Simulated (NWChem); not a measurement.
```json
[
 {"": "A", "SMILES": "C1OCOCO1", "formula": "C3H6O3", "geometry optimised at": "PBE0/def2-SVP"},
 {"": "B", "SMILES": "ClC=C(Cl)Cl", "formula": "C2HCl3", "geometry optimised at": "PBE0/def2-SVP"},
 {"": "C", "SMILES": "FC(F)(F)Br", "formula": "CBrF3", "geometry optimised at": "PBE0/def2-SVP"},
 {"": "D", "SMILES": "C=C=C(C)C", "formula": "C5H8", "geometry optimised at": "PBE0/def2-SVP"}
]
```

Q: Rank by dipole moment, lowest first, as NWChem gives it at B3LYP/6-31G*. Flexible species stand in one conformer each, which need not be the lowest.

A: C (0.04 D), D (0.58 D), B (0.94 D), A (1.76 D)
